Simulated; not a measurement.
# LiPtSe2: a trial structure relaxed, part 2 of 3

Where does this trial cell of LiPtSe2 go when cell and atoms are let free?

DFT PBE, scalar-relativistic, plane waves, PAW.

## 4. Rough relaxation on the coarse mesh

Contents of input.yaml:

```yaml
crystal:
  lattice:
    - [3.72400067, 0.0, 0.0]
    - [-1.86200034, 3.22507919, 0.0]
    - [0.0, 0.0, 9.4619998]
  atoms:
    - { symbol: Li, position: [0.0, 0.0, 0.25] }
    - { symbol: Li, position: [0.0, 0.0, 0.75] }
    - { symbol: Pt, position: [0.0, 0.0, 0.0] }
    - { symbol: Pt, position: [0.0, 0.0, 0.5] }
    - { symbol: Se, position: [0.33333333, 0.66666667, 0.13374551] }
    - { symbol: Se, position: [0.66666667, 0.33333333, 0.86625449] }
    - { symbol: Se, position: [0.66666667, 0.33333333, 0.63374551] }
    - { symbol: Se, position: [0.33333333, 0.66666667, 0.36625449] }
basis:
  ecutwfc: 420
kpoints:
  mp_grid: { grid: [6, 6, 2] }
hamiltonian:
  xc: pbe
scf:
  occupations: { method: gaussian, width: 0.1 }
  lower_state_search: "off"
output:
  forces: true
  stress: true
  eigenvalues: true
relax:
  adjacent_minimum: "off"
  f_tol: 0.04
  max_steps: 70
  cell: { stress_tol: 0.4 }
```

Launch:

```console
$ dft run input.yaml --threads 1 --pin off --max-ram 2560MiB --backend cpu --events-out ev --progress --plain --runs-dir out
```

The log of the run:

```text
Warning: RAYON_NUM_THREADS=1 ignored (pool sized by the plan → 1); use --threads N
Engine: dft, aarch64-unknown-linux-gnu
Pseudopotentials: kind: paw
Pseudopotential: Li, paw, valence charge 3, recommended cutoff 420 eV (normal), Li.paw
Pseudopotential: Pt, paw, valence charge 18, recommended cutoff 420 eV (normal), Pt.paw
Pseudopotential: Se, paw, valence charge 16, recommended cutoff 420 eV (normal), Se.paw
Functional definition: PBE
  parameter kappa = 0.804
  parameter beta = 0.06672455060314922
  exchange = pbe_x(kappa = kappa, mu = beta*pi^2/3)
  correlation = pbe_c(beta = beta)
Crystal: 8 atoms, lattice volume = 113.640 Å³
Basis set: ecut = 420 eV, 2215 PW (Γ), exchange–correlation on 50×50×128 points (8 copies of the dense FFT grid, shifted against one another)
Bands: 64, of which v1, the nominal top of the filled ones, is band 53 counted from 1 (52 counted from 0)
Symmetry: 24 space group operations
Space group: P63/mmc (ITA 194), of the structure as read, at distance tolerance 4.8e-5 Å
k-points: 14 of 72
Non-local potential: Li, projectors of the file, l = 0: 3, l = 1: 2, l = 2: 1
Non-local potential: Pt, projectors of the file, l = 0: 3, l = 1: 2, l = 2: 2, l = 3: 1
Non-local potential: Se, projectors of the file, l = 0: 2, l = 1: 2, l = 2: 3, l = 3: 1
PAW form: soft (Blöchl's): semilocal exchange-correlation on the pseudo side does not see the compensation charge
PAW one-centre angular grid: Li, 110 points (default); XC on 64 Gauss nodes
PAW one-centre angular grid: Pt, 590 points (default); XC on 64 Gauss nodes
PAW one-centre angular grid: Se, 590 points (default); XC on 64 Gauss nodes
Initial density: superposition of atomic densities (neutral atoms: chi_scale 0, normalization atom), corrected by the library's trained network
Initial wavefunctions: pseudopotential atomic-orbital guess
Functional: x = pbe(κ = 0.804, μ = 0.2195149727645171), c = pbe(β = 0.06672455060314922)
SCF iter   1: F=—  HF=-47329.547451 eV  |F-HF|=—  |Δ(HF+E_count)|=         —  Δρ=5.88e-3  dr2=2.04e-2  ethr=1.77e-3  ⟨swp⟩=5.7  Hψ=3129  notcnv=0  defer=11
preconditioner: auto → LDOS  [metal: Δε(μ)=0.045 eV  Ē_g=10.837 eV  σ=0.100 eV  W_gap=0.24  n_scr=38 (ndim 8)  ℏωp=23.6 eV  f_vac=0.018  D(μ)=6.05/eV (n_scr^D=50)  β→1.0]
SCF iter   2: F=—  HF=-47329.545319 eV  |F-HF|=—  |Δ(HF+E_count)|=   2.13e-3  Δρ=1.24e-3  dr2=1.18e-3  ethr=1.93e-5  ⟨swp⟩=2.0  Hψ=1416  notcnv=0  defer=24
SCF iter   3: F=—  HF=-47329.545269 eV  |F-HF|=—  |Δ(HF+E_count)|=   4.97e-5  Δρ=2.94e-4  dr2=8.52e-5  ethr=1.11e-6  ⟨swp⟩=2.0  Hψ=1460  notcnv=0  defer=24
SCF iter   4: F=—  HF=-47329.545245 eV  |F-HF|=—  |Δ(HF+E_count)|=   2.37e-5  Δρ=1.05e-4  dr2=1.41e-5  ethr=8.04e-8  ⟨swp⟩=2.0  Hψ=1461  notcnv=0  defer=24
SCF iter   5: F=—  HF=-47329.545282 eV  |F-HF|=—  |Δ(HF+E_count)|=   3.64e-5  Δρ=4.27e-5  dr2=3.37e-6  ethr=1.33e-8  ⟨swp⟩=2.0  Hψ=1460  notcnv=0  defer=24
SCF iter   6: F=—  HF=-47329.545282 eV  |F-HF|=—  |Δ(HF+E_count)|=   1.44e-8  Δρ=1.47e-5  dr2=3.32e-7  ethr=3.18e-9  ⟨swp⟩=2.0  Hψ=1049  notcnv=0  defer=24
SCF iter   7: F=-47329.545281 eV  HF=-47329.545281 eV  |F-HF|=6.82e-8  |Δ(HF+E_count)|=   2.89e-8  Δρ=5.89e-6  dr2=7.30e-8  ethr=9.43e-11  ⟨swp⟩=8.6  Hψ=3681  notcnv=0
SCF 1 converged in 7 iterations: F = -47329.545281 eV  dr2 = 7.30e-8
relax step   1: F+E_penalty+E_count = -47329.54528142 eV  Δ(F+E_penalty+E_count) = +0.000e0 eV  max|allowed force component| = 3.643e0 eV/Å  Δτ_max = 0.0000 Å  P = +47.815 GPa  Ω = 113.640 Å³  (7 SCF iters, dr2 threshold 1.00e-7 eV, accepted)
Crystal: 8 atoms, lattice volume = 127.435 Å³
Basis set: ecut = 420 eV, 2481 PW (Γ), exchange–correlation on 50×50×128 points (8 copies of the dense FFT grid, shifted against one another)
Initial density: handed on by an earlier stage of this run
Initial wavefunctions: those handed on with the density
iter 1 solved again at ethr=7.63e-5 eV; its pass at ethr=3.10e-3 eV (dr2=8.09e-2 eV) is discarded
SCF iter   1: F=—  HF=-47333.081340 eV  |F-HF|=—  |Δ(HF+E_count)|=         —  Δρ=6.76e-3  dr2=8.01e-2  ethr=7.63e-5  ⟨swp⟩=2.0  Hψ=5130  notcnv=0
preconditioner: auto → LDOS  [insulator: Δε(μ)=0.125 eV  Ē_g=10.130 eV  σ=0.100 eV  W_gap=0.62  n_scr=38 (ndim 8)  ℏωp=22.3 eV  f_vac=0.041  D(μ)=3.99/eV (n_scr^D=36)  ε∞_Penn≈5.9  β→1.0]
SCF iter   2: F=—  HF=-47333.070089 eV  |F-HF|=—  |Δ(HF+E_count)|=   1.13e-2  Δρ=3.89e-3  dr2=4.21e-2  ethr=7.56e-5  ⟨swp⟩=2.8  Hψ=1766  notcnv=0
SCF iter   3: F=—  HF=-47333.057621 eV  |F-HF|=—  |Δ(HF+E_count)|=   1.25e-2  Δρ=9.47e-4  dr2=1.88e-3  ethr=3.97e-5  ⟨swp⟩=2.0  Hψ=1666  notcnv=0
SCF iter   4: F=—  HF=-47333.057154 eV  |F-HF|=—  |Δ(HF+E_count)|=   4.67e-4  Δρ=2.46e-4  dr2=8.25e-5  ethr=1.78e-6  ⟨swp⟩=2.0  Hψ=1250  notcnv=0
SCF iter   5: F=—  HF=-47333.057159 eV  |F-HF|=—  |Δ(HF+E_count)|=   5.42e-6  Δρ=7.75e-5  dr2=1.19e-5  ethr=7.79e-8  ⟨swp⟩=2.1  Hψ=1301  notcnv=0
SCF iter   6: F=-47333.057160 eV  HF=-47333.057160 eV  |F-HF|=2.67e-7  |Δ(HF+E_count)|=   1.14e-6  Δρ=1.61e-5  dr2=4.53e-7  ethr=7.55e-10  ⟨swp⟩=4.8  Hψ=4569  notcnv=0
SCF 2 converged in 6 iterations: F = -47333.057160 eV  dr2 = 4.53e-7
relax step   2: F+E_penalty+E_count = -47333.05716005 eV  Δ(F+E_penalty+E_count) = -3.512e0 eV  max|allowed force component| = 2.025e0 eV/Å  Δτ_max = 0.0344 Å  P = +22.766 GPa  Ω = 127.435 Å³  energy of the carried Pulay correction = -3.032e-3 eV  (6 SCF iters, dr2 threshold 8.00e-7 eV, accepted)
Crystal: 8 atoms, lattice volume = 140.721 Å³
Basis set: ecut = 420 eV, 2807 PW (Γ), exchange–correlation on 50×50×128 points (8 copies of the dense FFT grid, shifted against one another)
iter 1 solved again at ethr=7.91e-5 eV; its pass at ethr=3.10e-3 eV (dr2=8.38e-2 eV) is discarded
SCF iter   1: F=—  HF=-47334.726195 eV  |F-HF|=—  |Δ(HF+E_count)|=         —  Δρ=7.58e-3  dr2=8.24e-2  ethr=7.91e-5  ⟨swp⟩=2.1  Hψ=5151  notcnv=0
preconditioner: auto → LDOS  [metal: Δε(μ)=0.028 eV  Ē_g=9.555 eV  σ=0.100 eV  W_gap=0.15  n_scr=50 (ndim 8)  ℏωp=21.2 eV  f_vac=0.058  D(μ)=4.03/eV (n_scr^D=36)  β→1.0]
SCF iter   2: F=—  HF=-47334.708013 eV  |F-HF|=—  |Δ(HF+E_count)|=   1.82e-2  Δρ=3.02e-3  dr2=2.71e-2  ethr=7.78e-5  ⟨swp⟩=3.2  Hψ=1788  notcnv=0
SCF iter   3: F=—  HF=-47334.700608 eV  |F-HF|=—  |Δ(HF+E_count)|=   7.41e-3  Δρ=1.08e-3  dr2=2.37e-3  ethr=2.55e-5  ⟨swp⟩=3.0  Hψ=1706  notcnv=0
SCF iter   4: F=—  HF=-47334.700014 eV  |F-HF|=—  |Δ(HF+E_count)|=   5.93e-4  Δρ=3.58e-4  dr2=2.93e-4  ethr=2.24e-6  ⟨swp⟩=2.0  Hψ=1193  notcnv=0
SCF iter   5: F=—  HF=-47334.700164 eV  |F-HF|=—  |Δ(HF+E_count)|=   1.50e-4  Δρ=9.71e-5  dr2=2.14e-5  ethr=2.76e-7  ⟨swp⟩=2.0  Hψ=1432  notcnv=0
SCF iter   6: F=-47334.700165 eV  HF=-47334.700165 eV  |F-HF|=5.99e-8  |Δ(HF+E_count)|=   1.36e-6  Δρ=1.38e-5  dr2=4.74e-7  ethr=7.55e-10  ⟨swp⟩=6.2  Hψ=4845  notcnv=0
SCF 3 converged in 6 iterations: F = -47334.700165 eV  dr2 = 4.74e-7
relax step   3: F+E_penalty+E_count = -47334.70016514 eV  Δ(F+E_penalty+E_count) = -1.643e0 eV  max|allowed force component| = 1.131e0 eV/Å  Δτ_max = 0.0435 Å  P = +8.246 GPa  Ω = 140.721 Å³  energy of the carried Pulay correction = -5.644e-3 eV  (6 SCF iters, dr2 threshold 8.00e-7 eV, accepted)
[... from here on, the SCF cycles and remarks between the steps are left out ...]
relax step   4: F+E_penalty+E_count = -47335.27223164 eV  Δ(F+E_penalty+E_count) = -5.721e-1 eV  max|allowed force component| = 7.638e-1 eV/Å  Δτ_max = 0.0383 Å  P = +1.526 GPa  Ω = 149.573 Å³  energy of the carried Pulay correction = -7.240e-3 eV  (7 SCF iters, dr2 threshold 8.00e-7 eV, accepted)
relax step   5: F+E_penalty+E_count = -47335.65522256 eV  Δ(F+E_penalty+E_count) = -3.830e-1 eV  max|allowed force component| = 1.479e-1 eV/Å  Δτ_max = 0.0892 Å  P = +3.124 GPa  Ω = 148.978 Å³  energy of the carried Pulay correction = -7.136e-3 eV  (8 SCF iters, dr2 threshold 8.00e-7 eV, accepted)
relax step   6: F+E_penalty+E_count = -47335.71548147 eV  Δ(F+E_penalty+E_count) = -6.026e-2 eV  max|allowed force component| = 2.074e-1 eV/Å  Δτ_max = 0.0438 Å  P = +0.770 GPa  Ω = 153.594 Å³  energy of the carried Pulay correction = -7.930e-3 eV  (7 SCF iters, dr2 threshold 8.00e-7 eV, accepted)
relax step   7: F+E_penalty+E_count = -47335.73186181 eV  Δ(F+E_penalty+E_count) = -1.638e-2 eV  max|allowed force component| = 7.691e-2 eV/Å  Δτ_max = 0.0176 Å  P = -0.475 GPa  Ω = 154.988 Å³  energy of the carried Pulay correction = -8.165e-3 eV  (7 SCF iters, dr2 threshold 8.00e-7 eV, accepted)
relax step   8: F+E_penalty+E_count = -47335.73366934 eV  Δ(F+E_penalty+E_count) = -1.808e-3 eV  max|allowed force component| = 2.625e-3 eV/Å  Δτ_max = 0.0053 Å  P = +0.046 GPa  Ω = 154.520 Å³  energy of the carried Pulay correction = -8.087e-3 eV  (5 SCF iters, dr2 threshold 8.00e-7 eV, accepted)
relax step   9: F+E_penalty+E_count = -47335.87943372 eV  Δ(F+E_penalty+E_count) = -1.458e-1 eV  max|allowed force component| = 1.081e-2 eV/Å  Δτ_max = 0.0000 Å  P = +1.565 GPa  Ω = 154.520 Å³  stress off target by 3.67e0 GPa  SCF on the basis re-selected at this cell (its energy is not comparable with the rows above)  (8 SCF iters)
relax step  10: F+E_penalty+E_count = -47335.95122401 eV  Δ(F+E_penalty+E_count) = -7.179e-2 eV  max|allowed force component| = 6.861e-4 eV/Å  Δτ_max = 0.0051 Å  P = +0.776 GPa  Ω = 156.261 Å³  energy of the carried Pulay correction = -2.212e-4 eV  (7 SCF iters, dr2 threshold 8.00e-7 eV, accepted)
relax step  11: F+E_penalty+E_count = -47335.98574392 eV  Δ(F+E_penalty+E_count) = -3.452e-2 eV  max|allowed force component| = 2.240e-2 eV/Å  Δτ_max = 0.0034 Å  P = +0.146 GPa  Ω = 157.746 Å³  energy of the carried Pulay correction = -4.031e-4 eV  (7 SCF iters, dr2 threshold 8.00e-7 eV, accepted)
Basis set: ecut = 420 eV, 3089 PW (Γ), exchange–correlation on 54×54×180 points (8 copies of the dense FFT grid, shifted against one another)
iter 1 solved again at ethr=1.34e-7 eV; its pass at ethr=3.10e-3 eV (dr2=1.42e-4 eV) is discarded
SCF iter   1: F=—  HF=-47335.976762 eV  |F-HF|=—  |Δ(HF+E_count)|=         —  Δρ=7.25e-4  dr2=2.19e-5  ethr=1.34e-7  ⟨swp⟩=3.0  Hψ=5081  notcnv=0
preconditioner: auto → LDOS  [metal: Δε(μ)=0.019 eV  Ē_g=9.289 eV  σ=0.100 eV  W_gap=0.11  n_scr=52 (ndim 8)  ℏωp=20.1 eV  f_vac=0.065  D(μ)=9.13/eV (n_scr^D=78)  β→1.0]
SCF iter   2: F=—  HF=-47335.986153 eV  |F-HF|=—  |Δ(HF+E_count)|=   9.39e-3  Δρ=2.18e-5  dr2=2.09e-6  ethr=2.07e-8  ⟨swp⟩=2.0  Hψ=1253  notcnv=0
SCF iter   3: F=—  HF=-47335.986145 eV  |F-HF|=—  |Δ(HF+E_count)|=   8.87e-6  Δρ=1.25e-5  dr2=6.86e-7  ethr=1.97e-9  ⟨swp⟩=2.0  Hψ=1519  notcnv=0
SCF iter   4: F=—  HF=-47335.986145 eV  |F-HF|=—  |Δ(HF+E_count)|=   3.14e-8  Δρ=7.53e-6  dr2=3.38e-7  ethr=6.48e-10  ⟨swp⟩=2.0  Hψ=1527  notcnv=0
SCF iter   5: F=—  HF=-47335.986145 eV  |F-HF|=—  |Δ(HF+E_count)|=   6.97e-8  Δρ=4.11e-6  dr2=5.51e-8  ethr=3.19e-10  ⟨swp⟩=2.0  Hψ=1527  notcnv=0
SCF iter   6: F=—  HF=-47335.986145 eV  |F-HF|=—  |Δ(HF+E_count)|=   1.03e-8  Δρ=1.91e-6  dr2=1.14e-8  ethr=5.20e-11  ⟨swp⟩=2.0  Hψ=1081  notcnv=0
SCF iter   7: F=-47335.986145 eV  HF=-47335.986145 eV  |F-HF|=1.56e-9  |Δ(HF+E_count)|=   1.08e-9  Δρ=9.42e-7  dr2=1.97e-9  ethr=4.83e-12  ⟨swp⟩=4.3  Hψ=2713  notcnv=0
SCF 12 converged in 7 iterations: F = -47335.986145 eV  dr2 = 1.97e-9
relax step  12: F+E_penalty+E_count = -47335.98614455 eV  Δ(F+E_penalty+E_count) = -4.006e-4 eV  max|allowed force component| = 2.215e-2 eV/Å  Δτ_max = 0.0000 Å  P = +0.145 GPa  Ω = 157.746 Å³  stress off target by 2.28e-1 GPa  SCF on the basis re-selected at this cell (its energy is not comparable with the rows above)  (7 SCF iters)
basis re-selected at this cell: Δ(F+E_penalty+E_count) = -4.006e-4 eV, ΔP = -0.000 GPa vs the last step (what re-selecting the basis moved, of the pressure what is left beyond the Pulay correction that the steps carried, after the strain that the cell walked since its last selection, with what the two solves' SCF thresholds leave and, on support functions, any second-order correction that the steps lacked; it is no measure of the basis error at this ecutwfc). The dense FFT grid was sized anew with the basis: this SCF ran on 27×27×90 points, the steps before it on 27×27×80, so part of this shift can come from that change (see relax.cell in the input reference). This SCF's stress stands 2.28e-1 GPa from its target on what of the cell is left free (relax.cell.stress_tol is 4.00e-1 GPa) and its largest allowed force component is 2.22e-2 eV/Å (relax.f_tol is 4.00e-2 eV/Å): within both
SCF converged after 7 iterations
Free energy (F): -47335.986145 eV
Harris-Foulkes:  -47335.986145 eV  (|F-HF|=1.56e-9)
Internal energy: -47335.940530 eV  (E = F + TS)
E sigma→0 (E₀):  -47335.963337 eV
Entropy (-TS):   -0.045615 eV (-5.702 meV/atom)
Fermi energy:    10.631616 eV
--- Per-component energies (eV) ---
  E_band       = -2289.927590
  E_kinetic    = 1791.379025
  E_local      = -16239.268884  (includes V_loc(G=0)·N_el)
  E_nonlocal   = -2045.653933
  E_hartree    = 7480.748423
  E_xc         = -961.418296
  E_vxc        = -1025.624987  (∫ρ·V_xc dr)
  E_paw        = -26598.320448  (= ΣΔE_a)
  E_vpaw       = 267.744991  (= ΣTr[D̂ρ^β])
  E_aug_tail   = -0.001832  (compensation charges beyond the density's cutoff)
  E_ewald      = -10763.404586
  E_smearing   = -0.045615  (= −TS)
  E_closure    = 0.000000  (closes the sum)
  Σ components = -47335.986145   (vs F -47335.986145, Δ=0.00e0)
--- Forces (eV/Å), atoms counted from 1 ---
  atom   1  Li     0.00000000    -0.00000000     0.00000000
  atom   2  Li     0.00000000     0.00000000    -0.00000000
  atom   3  Pt    -0.00000000     0.00000000     0.00000000
  atom   4  Pt    -0.00000000     0.00000000     0.00000000
  atom   5  Se    -0.00000000    -0.00000000    -0.02215178
  atom   6  Se     0.00000000     0.00000000     0.02215178
  atom   7  Se     0.00000000     0.00000000    -0.02215178
  atom   8  Se    -0.00000000    -0.00000000     0.02215178
  max |Σ_I F_I| component: 4.63e-18 eV/Å
--- Stress (GPa, compression-positive) ---
        0.104047       0.000000      -0.000000
        0.000000       0.104047       0.000000
       -0.000000       0.000000       0.227851
  P = ⅓ Tr σ = 0.1453 GPa (1.453 kbar)
--- Band table (eV; the first three rows and the last of 14) ---
  k-point 0: bands = ["-88.3949", "-88.3949", "-42.6373", "-42.6373", "-42.6373", "-42.6373", "-42.6047", "-42.6047", "-37.8178", "-37.8178", "-37.8178", "-37.8178", "-37.8168", "-37.8168", "-37.8168", "-37.8168", "-37.8045", "-37.8045", "-37.8043", "-37.8043", "-37.8026", "-37.8026", "-37.8024", "-37.8024", "-37.7968", "-37.7965", "-37.7960", "-37.7957", "-36.3629", "-36.3629", "-4.3300", "-4.1591", "-2.9972", "-2.6802", "3.9446", "4.8719", "4.8837", "4.8837", "4.9178", "4.9178", "7.0647", "7.0647", "7.0740", "7.0740", "7.2493", "7.8140", "8.4419", "8.9207", "8.9207", "9.2054", "9.2054", "9.4323", "11.6482", "11.6482", "12.0646", "12.0646", "12.6834", "13.9207", "14.3030", "14.3756", "16.4503", "16.5662", "16.5662", "17.4391"]
  k-point 1: bands = ["-88.3948", "-88.3948", "-42.6373", "-42.6373", "-42.6373", "-42.6373", "-42.6047", "-42.6047", "-37.8178", "-37.8178", "-37.8178", "-37.8178", "-37.8168", "-37.8168", "-37.8168", "-37.8168", "-37.8044", "-37.8044", "-37.8044", "-37.8044", "-37.8025", "-37.8025", "-37.8025", "-37.8025", "-37.7967", "-37.7967", "-37.7958", "-37.7958", "-36.3629", "-36.3629", "-4.2528", "-4.2528", "-2.8324", "-2.8324", "4.3460", "4.3460", "4.9006", "4.9006", "4.9006", "4.9006", "7.0692", "7.0692", "7.0692", "7.0692", "7.6468", "7.6468", "8.8332", "8.8332", "9.0547", "9.0547", "9.0547", "9.0547", "11.8631", "11.8631", "11.8631", "11.8631", "13.4352", "13.4352", "14.1303", "14.1303", "16.8447", "16.8447", "16.8447", "16.8447"]
  k-point 2: bands = ["-88.3948", "-88.3948", "-42.6389", "-42.6389", "-42.6378", "-42.6377", "-42.6046", "-42.6046", "-37.8177", "-37.8177", "-37.8176", "-37.8176", "-37.8171", "-37.8170", "-37.8168", "-37.8168", "-37.8043", "-37.8042", "-37.8041", "-37.8040", "-37.8030", "-37.8028", "-37.8027", "-37.8025", "-37.7967", "-37.7965", "-37.7959", "-37.7957", "-36.3627", "-36.3627", "-4.0915", "-3.9118", "-2.9791", "-2.6789", "4.2065", "4.6563", "4.8578", "5.0143", "5.0568", "5.1369", "6.3488", "6.4407", "6.8391", "6.8787", "7.3719", "7.5932", "7.7545", "8.6846", "8.9189", "9.1885", "9.4260", "9.7949", "10.2863", "10.8624", "11.3362", "11.7961", "13.9146", "14.5747", "15.0175", "15.3922", "15.8621", "16.4039", "16.9816", "17.3293"]
  k-point 13: bands = ["-88.3947", "-88.3947", "-42.6418", "-42.6418", "-42.6418", "-42.6418", "-42.6043", "-42.6043", "-37.8176", "-37.8176", "-37.8173", "-37.8173", "-37.8173", "-37.8173", "-37.8166", "-37.8166", "-37.8047", "-37.8047", "-37.8034", "-37.8034", "-37.8032", "-37.8032", "-37.8028", "-37.8028", "-37.7964", "-37.7964", "-37.7956", "-37.7956", "-36.3620", "-36.3620", "-2.9771", "-2.9771", "-2.7418", "-2.7418", "4.2455", "4.2455", "4.8286", "4.8286", "4.9807", "4.9807", "5.7221", "5.7221", "6.4996", "6.4996", "6.7939", "6.7939", "7.2503", "7.2503", "8.2653", "8.2653", "8.6361", "8.6361", "10.5385", "10.5385", "10.7477", "10.7477", "14.3877", "14.3877", "15.0430", "15.0430", "16.9348", "16.9348", "17.1289", "17.1289"]
--- Relaxed structure (10 steps of the walk, 10 accepted, 2 SCFs on fresh bases) ---
  F+E_penalty+E_count = -47335.98614455 eV   max|allowed force component| = 2.215e-2 eV/Å   (the final SCF, on the basis selected at the relaxed cell)
  cell:  # Å, volume = 157.7462 Å³
    - [3.840046629825691, 2.976707239323715e-9, 0.0]
    - [-1.9200233174907493, 3.3255779316575125, 0.0]
    - [0.0, 0.0, 12.352514810589566]
  atoms:
    - { symbol: Li, position: [3.208577195432559e-33, 8.95603925384e-34, 0.25000000000000006] }
    - { symbol: Li, position: [-9.679606637074506e-34, -1.346282729664874e-33, 0.7500000000000001] }
    - { symbol: Pt, position: [9.807399165533783e-34, 1.118144739730307e-34, -1.7187732964528864e-20] }
    - { symbol: Pt, position: [1.1271070702487602e-33, 2.3000494697453245e-34, 0.5000000000000001] }
    - { symbol: Se, position: [0.33333333333333326, 0.6666666666666666, 0.10782465114621843] }
    - { symbol: Se, position: [0.6666666666666667, 0.3333333333333334, 0.8921753488537818] }
    - { symbol: Se, position: [0.6666666666666667, 0.3333333333333334, 0.6078246511462185] }
    - { symbol: Se, position: [0.33333333333333326, 0.6666666666666666, 0.39217534885378164] }
```

Wall time 2.9 min (1 thread of Arm Neoverse N1, shared host); peak memory 0.48 GiB.

Relaxation path:

```csv
step,E - E(step 1) (eV/cell),largest force component (eV/Å),pressure (GPa),volume (Å³)
1,0.0000,3.6427,47.82,113.64
2,-3.5119,2.0253,22.77,127.43
3,-5.1549,1.1314,8.25,140.72
4,-5.7270,0.7638,1.53,149.57
5,-6.1099,0.1479,3.12,148.98
6,-6.1702,0.2074,0.77,153.59
7,-6.1866,0.0769,-0.48,154.99
8,-6.1884,0.0026,0.05,154.52
9,-6.3342,0.0108,1.56,154.52
10,-6.4059,0.0007,0.78,156.26
11,-6.4405,0.0224,0.15,157.75
12,-6.4409,0.0222,0.15,157.75
```

Step 1 is the start. Steps 9, 12 each repeat the geometry before them on a plane-wave basis chosen anew, so the energy can jump there without any move.

|  | before | after | change |
| --- | --- | --- | --- |
| a (Å) | 3.724 | 3.840 | +3.1 % |
| b (Å) | 3.724 | 3.840 | +3.1 % |
| c (Å) | 9.462 | 12.353 | +30.5 % |
| volume (Å³/atom) | 14.21 | 19.72 | +38.8 % |
| shortest distance (Å) | 2.200 | 2.586 | +17.6 % |
| space group (0.01 Å) | P6_3/mmc | P6_3/mmc | same |

The run keeps the 24 symmetry operations of the start, so it could not have lowered the symmetry.

[end of part 2 of 3]
